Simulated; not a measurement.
# GeCl2 (singlet): geometry optimisation

Method: RKS PBE0/def2-TZVP; program: unnamed code, Gaussian basis.

### Step 1. Starting geometry

3 atoms, charge 0, spin multiplicity 1.

Atoms are counted from 1 here; the program's logs count them from 0.

Bond lengths: Ge1–Cl2 2.162 Å, Ge1–Cl3 2.162 Å. Angles: Cl2–Ge1–Cl3 99.6°.

Geometry (Å):

```xyz
3
Cl2Ge
Ge    0.0196    0.0007   -0.6891
Cl   -0.0308    1.6502    0.7074
Cl   -0.0094   -1.6516    0.7046
```

The start was built by rule and, where that kept it together, relaxed with GFN2-xTB. Sticks and bond lists go by distance. No spin-orbit coupling is included. 

### Step 2. Relaxation

File in.yaml:

```yaml
crystal:
  periodic: [false, false, false]
  atoms:
    - {symbol: Ge, position_ang: [0.019615, 0.000698, -0.689134]}
    - {symbol: Cl, position_ang: [-0.030755, 1.650212, 0.707356]}
    - {symbol: Cl, position_ang: [-0.009433, -1.651643, 0.704617]}
basis:
  gaussian: {orbitals: def2-TZVP}
hamiltonian: {xc: pbe0}
relax: {f_tol: 0.004, max_steps: 80}
```

The run is started by

```bash
dft run in.yaml --threads 1 --pin off --events-out ev --progress --plain --max-ram 2176MiB
```

What time and memory should one allow on 1 thread of Arm Neoverse V2, shared host?

About 15 s, with a peak of 0.25 GiB.
